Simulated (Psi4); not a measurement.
# wB97M-V/def2-SVPD (core potential) run of CH4FSb (SMILES [CH3][SbH][F])

Aim: the vertical electron affinity of CH4FSb at wB97M-V/def2-SVPD (core potential), from 2 runs. 

The results are computed with Psi4 1.11.

2 further runs of the same task are left out: 2 set aside as unsound or not needed.

## Step 1: Starting point

CH4FSb has 7 atoms, charge 0, and is taken as a singlet. As SMILES, `[CH3][SbH][F]`. The shape is that of a PBE0-D4/def2-TZVP optimisation.

Bond lengths: C1–Sb2 2.143 Å, Sb2–F3 1.926 Å, C1–H4 1.090 Å, C1–H5 1.089 Å, C1–H6 1.092 Å, Sb2–H7 1.720 Å. Angles: C1–Sb2–F3 94.2°, C1–Sb2–H7 92.7°, F3–Sb2–H7 93.8°, Sb2–C1–H4 109.8°, Sb2–C1–H5 108.7°, Sb2–C1–H6 109.5°, H4–C1–H5 110.0°, H4–C1–H6 109.3°, H5–C1–H6 109.6°.

## Step 2: The energy at wB97M-V/def2-SVPD (core potential)

Input file job.py:

```python
import psi4

psi4.set_memory(1600000000)
psi4.set_num_threads(1)
psi4.set_output_file('run.log', False)

mol = psi4.geometry("""
0 1
C      0.021300     0.806300    -0.310600
Sb     0.347400    -1.310600    -0.375500
F      1.063700    -1.396200     1.410200
H      0.953300     1.329300    -0.522500
H     -0.338900     1.074400     0.682000
H     -0.725100     1.083500    -1.057800
H     -1.260400    -1.654800     0.128700
symmetry c1
""")

psi4.set_options({
    'basis': 'def2-SVPD',
    'puream': True,
    'e_convergence': 1e-09,
    'd_convergence': 1e-08,
    'scf_type': 'pk',
    'dft_radial_points': 99,
    'dft_spherical_points': 590,
})

result, w = psi4.energy('wb97m-v', molecule=mol, return_wfn=True)
print(f'total energy {result:.8f} hartree = {result * 27.211386:.5f} eV')
for k, v in sorted(psi4.core.scalar_variables().items()):
    print(f'{k:45s} {v:18.10f}')
```

Run with:

```
$ python job.py
```

run.log:

```text
h
    h
    h

    -----------------------------------------------------------------------

    Memory:     1.5 GiB
    Threads:    1
                ecpint, einsums, f̶o̶r̶t̶e̶, gauxc, gcp, g̶d̶m̶a̶, geometric, g̶p̶u̶_̶d̶f̶c̶c̶,
                i̶n̶t̶e̶g̶r̶a̶t̶o̶r̶x̶x̶, i̶p̶i̶, libefp, m̶d̶i̶, m̶p̶2̶d̶, m̶r̶c̶c̶, ooo,
                o̶p̶e̶n̶f̶e̶r̶m̶i̶o̶n̶p̶s̶i̶4̶, pcmsolver, p̶s̶i̶4̶f̶o̶c̶k̶c̶i̶, p̶s̶i̶x̶a̶s̶,
                p̶y̶e̶i̶n̶s̶u̶m̶s̶, r̶e̶s̶p̶, s̶i̶m̶i̶n̶t̶, s̶n̶s̶m̶p̶2̶,
                v̶2̶r̶d̶m̶_̶c̶a̶s̶s̶c̶f̶

   => Loading Basis Set <=

    Name: DEF2-SVPD
    Role: ORBITAL
    Keyword: BASIS

    !!!  WARNING: ECP capability is in beta. Please check occupations closely.  !!!

         ---------------------------------------------------------
                                   SCF
                              RKS Reference
                        1 Threads,   1525 MiB Core
         ---------------------------------------------------------

  ==> Geometry <==

    Molecular point group: c1
    Full point group: C1

    Geometry (in Angstrom), charge = 0, multiplicity = 1:

       Center              X                  Y                   Z               Mass
    ------------   -----------------  -----------------  -----------------  -----------------
         C           -0.370433340437     1.918695674461    -0.162391608959    12.000000000000
         SB          -0.044333340437    -0.198204325539    -0.227291608959   120.903812000000
         F            0.671966659563    -0.283804325539     1.558408391041    18.998403162730
         H            0.561566659563     2.441695674461    -0.374291608959     1.007825032230
         H           -0.730633340437     2.186795674461     0.830208391041     1.007825032230
         H           -1.116833340437     2.195895674461    -0.909591608959     1.007825032230
         H           -1.652133340437    -0.542404325539     0.276908391041     1.007825032230

  Running in c1 symmetry.

  Rotational constants: A =      0.29126  B =      0.20343  C =      0.12801 [cm^-1]
  Rotational constants: A =   8731.69286  B =   6098.60143  C =   3837.71170 [MHz]
  Nuclear repulsion =  138.400225485718181

  Charge       = 0
  Multiplicity = 1
  Electrons    = 42
  Nalpha       = 21
  Nbeta        = 21

  ==> Algorithm <==

  SCF Algorithm Type is PK.
  DIIS enabled.
  MOM disabled.
  Fractional occupation disabled.
  Guess Type is SAD.
  Energy threshold   = 1.00e-09
  Density threshold  = 1.00e-08
  Integral threshold = 1.00e-12

  ==> Primary Basis <==

  Basis Set: DEF2-SVPD
    Blend: DEF2-SVPD
    Number of shells: 45
    Number of basis functions: 107
    Number of Cartesian functions: 114
    Spherical Harmonics?: true
    Max angular momentum: 2

  Core potential: DEF2-SVPD
    Number of shells: 4
    Number of ECP primitives: 18
    Number of ECP core electrons: 28
    Max angular momentum: 3

  ==> DFT Potential <==

   => LibXC <=

    Version 7.1.2

   => Composite Functional: WB97M-V <=

    wB97M-V Hyb-GGA Exchange-Correlation Functional

    Deriv               =              1
    GGA                 =           TRUE
    Meta                =           TRUE

    Exchange Hybrid     =           TRUE
    MP2 Hybrid          =          FALSE

   => Exchange-Correlation Functionals <=

    1.0000   wB97M-V exchange-correlation functional

   => Exact (HF) Exchange <=

    0.8500            HF,LR [omega = 0.3000]
    0.1500               HF

   => LibXC Density Thresholds  <==

    XC_HYB_MGGA_XC_WB97M_V:  1.00E-13

   => VV10 Non-Local Parameters <=

    VV10 B              =     6.0000E+00
    VV10 C              =     1.0000E-02

   => Molecular Quadrature <=

    Radial Scheme          =       TREUTLER
    Pruning Scheme         =           NONE
    Nuclear Scheme         =       TREUTLER

    Blocking Scheme        =         OCTREE
    BS radius alpha        =              1
    Pruning alpha          =              1
    Radial Points          =             99
    Spherical Points       =            590
    Total Points           =         390643
    Total Blocks           =           2799
    Max Points             =            256
    Max Functions          =            107
    Weights Tolerance      =       1.00E-15

  ==> Integral Setup <==

  Using in-core PK algorithm.
   Calculation information:
      Number of atoms:                   7
      Number of AO shells:              45
      Number of primitives:             78
      Number of atomic orbitals:       114
      Number of basis functions:       107

      Integral cutoff                 1.00e-12
      Number of threads:                 1

  Performing in-core PK
  Using 50086593 doubles for integral storage.
  We computed 525849 shell quartets total.
  Whereas there are 536130 unique shell quartets.

  Computing range-separated integrals for PK
  We computed 525849 wK shell quartets total.
  Whereas there are 536130 wK unique shell quartets.

  ==> DiskJK: Disk-Based J/K Matrices <==

    J tasked:                  Yes
    K tasked:                  Yes
    wK tasked:                 Yes
    Omega:               3.000E-01
    Memory [MiB]:             1000
    Schwarz Cutoff:          1E-12

  Cached 5.3% of DFT collocation blocks in 0.142 [GiB].

  Minimum eigenvalue in the overlap matrix is 6.3493028448E-04.
  Reciprocal condition number of the overlap matrix is 7.9253892539E-05.
    Using symmetric orthogonalization.

  ==> Pre-Iterations <==

  SCF Guess: Superposition of Atomic Densities via on-the-fly atomic UHF (no occupation information).

   -------------------------
    Irrep   Nso     Nmo
   -------------------------
     A        107     107
   -------------------------
    Total     107     107
   -------------------------

  ==> Iterations <==

                        Total Energy        Delta E     RMS |[F,P]|

   @RKS iter SAD:  -378.31230879985736   -3.78312e+02   0.00000e+00
   @RKS iter   1:  -380.16710413473493   -1.85480e+00   6.59749e-03 DIIS/ADIIS
   @RKS iter   2:  -380.28156132237035   -1.14457e-01   5.35484e-03 DIIS/ADIIS
   @RKS iter   3:  -380.41180959142469   -1.30248e-01   1.06524e-03 DIIS/ADIIS
   @RKS iter   4:  -380.41622076248802   -4.41117e-03   2.36716e-04 DIIS/ADIIS
   @RKS iter   5:  -380.41654208679114   -3.21324e-04   1.01730e-04 DIIS/ADIIS
   @RKS iter   6:  -380.41661721994763   -7.51332e-05   1.64876e-05 DIIS
   @RKS iter   7:  -380.41662372033466   -6.50039e-06   3.84557e-06 DIIS
   @RKS iter   8:  -380.41662411466473   -3.94330e-07   1.18998e-06 DIIS
   @RKS iter   9:  -380.41662414827488   -3.36101e-08   2.89282e-07 DIIS
   @RKS iter  10:  -380.41662415110073   -2.82586e-09   9.81122e-08 DIIS
   @RKS iter  11:  -380.41662415142133   -3.20597e-10   2.57296e-08 DIIS
   @RKS iter  12:  -380.41662415144771   -2.63753e-11   6.58745e-09 DIIS
  Energy and wave function converged.

  ==> Post-Iterations <==

   Electrons on quadrature grid:
      Ntotal   =   41.9999944358 ; deviation = -5.564e-06

    Orbital Energies [Eh]
    ---------------------

    Doubly Occupied:

       1A    -24.872110     2A    -10.367504     3A     -5.901284
       4A     -4.122142     5A     -4.116154     6A     -4.110659
       7A     -1.459296     8A     -1.450692     9A     -1.446366
      10A     -1.442929    11A     -1.440033    12A     -1.231967
      13A     -0.825312    14A     -0.673669    15A     -0.534648
      16A     -0.527684    17A     -0.509104    18A     -0.503443
      19A     -0.492175    20A     -0.412160    21A     -0.349981

    Virtual:

      22A      0.020798    23A      0.042064    24A      0.062022
      25A      0.094672    26A      0.139763    27A      0.140708
      28A      0.148052    29A      0.156409    30A      0.158796
      31A      0.187643    32A      0.190050    33A      0.208569
      34A      0.220464    35A      0.227674    36A      0.239686
      37A      0.246547    38A      0.253880    39A      0.289005
      40A      0.307513    41A      0.323156    42A      0.346743
      43A      0.354949    44A      0.376375    45A      0.386069
      46A      0.399301    47A      0.403496    48A      0.421216
      49A      0.424614    50A      0.447867    51A      0.462235
      52A      0.468706    53A      0.479084    54A      0.513180
      55A      0.525930    56A      0.567651    57A      0.594165
      58A      0.602171    59A      0.613444    60A      0.652069
      61A      0.682595    62A      0.720291    63A      0.751793
      64A      0.770667    65A      0.801710    66A      0.820196
      67A      0.870746    68A      0.904877    69A      0.937375
      70A      0.971155    71A      0.977512    72A      1.031338
      73A      1.049620    74A      1.076324    75A      1.086574
      76A      1.114571    77A      1.189739    78A      1.521760
      79A      1.562836    80A      1.635638    81A      1.702549
      82A      1.737919    83A      1.766108    84A      1.771298
      85A      1.892863    86A      1.894995    87A      1.933095
      88A      1.979700    89A      2.008211    90A      2.060581
      91A      2.107025    92A      2.132075    93A      2.354520
      94A      2.573967    95A      2.579388    96A      2.839346
      97A      3.093651    98A      3.098222    99A      3.484341
     100A      3.489507   101A      3.511170   102A      3.522012
     103A      3.554165   104A     19.243830   105A     19.495535
     106A     19.805057   107A     55.102226

    Final Occupation by Irrep:
              A
    DOCC [    21 ]
    NA   [    21 ]
    NB   [    21 ]

  @RKS Final Energy:  -380.41662415144771

   => Energetics <=

    Nuclear Repulsion Energy =            138.4002254857181811
    One-Electron Energy =                -888.3346682528219844
    Two-Electron Energy =                 395.2759251367592128
    DFT Exchange-Correlation Energy =     -25.9219504821329423
    Empirical Dispersion Energy =           0.0000000000000000
    VV10 Nonlocal Energy =                  0.1638439610298063
    Total Energy =                       -380.4166241514477065

Computation Completed

Properties will be evaluated at   0.000000,   0.000000,   0.000000 [a0]

Properties computed using the SCF density matrix

 Multipole Moments:

 ------------------------------------------------------------------------------------
     Multipole            Electronic (a.u.)      Nuclear  (a.u.)        Total (a.u.)
 ------------------------------------------------------------------------------------

 L = 1.  Multiply by 2.5417464519 to convert [e a0] to [Debye]
 Dipole X            :         -0.1530302           -0.2505782           -0.4036084
 Dipole Y            :        -19.8314566           20.1845773            0.3531207
 Dipole Z            :        -15.4178978           14.4504568           -0.9674410
 Magnitude           :                                                    1.1061357

 ------------------------------------------------------------------------------------

	total time  =        121 seconds =       2.02 minutes
```

The script printed:

```text
total energy -380.41662415 hartree = -10351.66360 eV
CURRENT ENERGY                                   -380.4166241514
CURRENT REFERENCE ENERGY                         -380.4166241514
DD SOLVATION ENERGY                                 0.0000000000
DFT FUNCTIONAL TOTAL ENERGY                      -380.4166241514
DFT TOTAL ENERGY                                 -380.4166241514
DFT VV10 ENERGY                                     0.1638439610
DFT XC ENERGY                                     -25.9219504821
GRID ELECTRONS ALPHA                               20.9999972179
GRID ELECTRONS BETA                                20.9999972179
GRID ELECTRONS TOTAL                               41.9999944358
NUCLEAR REPULSION ENERGY                          138.4002254857
ONE-ELECTRON ENERGY                              -888.3346682528
PCM POLARIZATION ENERGY                             0.0000000000
PE ENERGY                                           0.0000000000
SCF ITERATION ENERGY                             -380.4166241514
SCF ITERATIONS                                     12.0000000000
SCF TOTAL ENERGY                                 -380.4166241514
TWO-ELECTRON ENERGY                               395.2759251368
XC GRID RADIAL POINTS                              99.0000000000
XC GRID SPHERICAL POINTS                          590.0000000000
XC GRID TOTAL POINTS                           390643.0000000000
```

Run time: 2 min. Hardware: 1 thread of Intel Xeon 6975P-C (Granite Rapids), shared host; peak memory 0.77 GiB.

(Continued in part 2 of 2.)
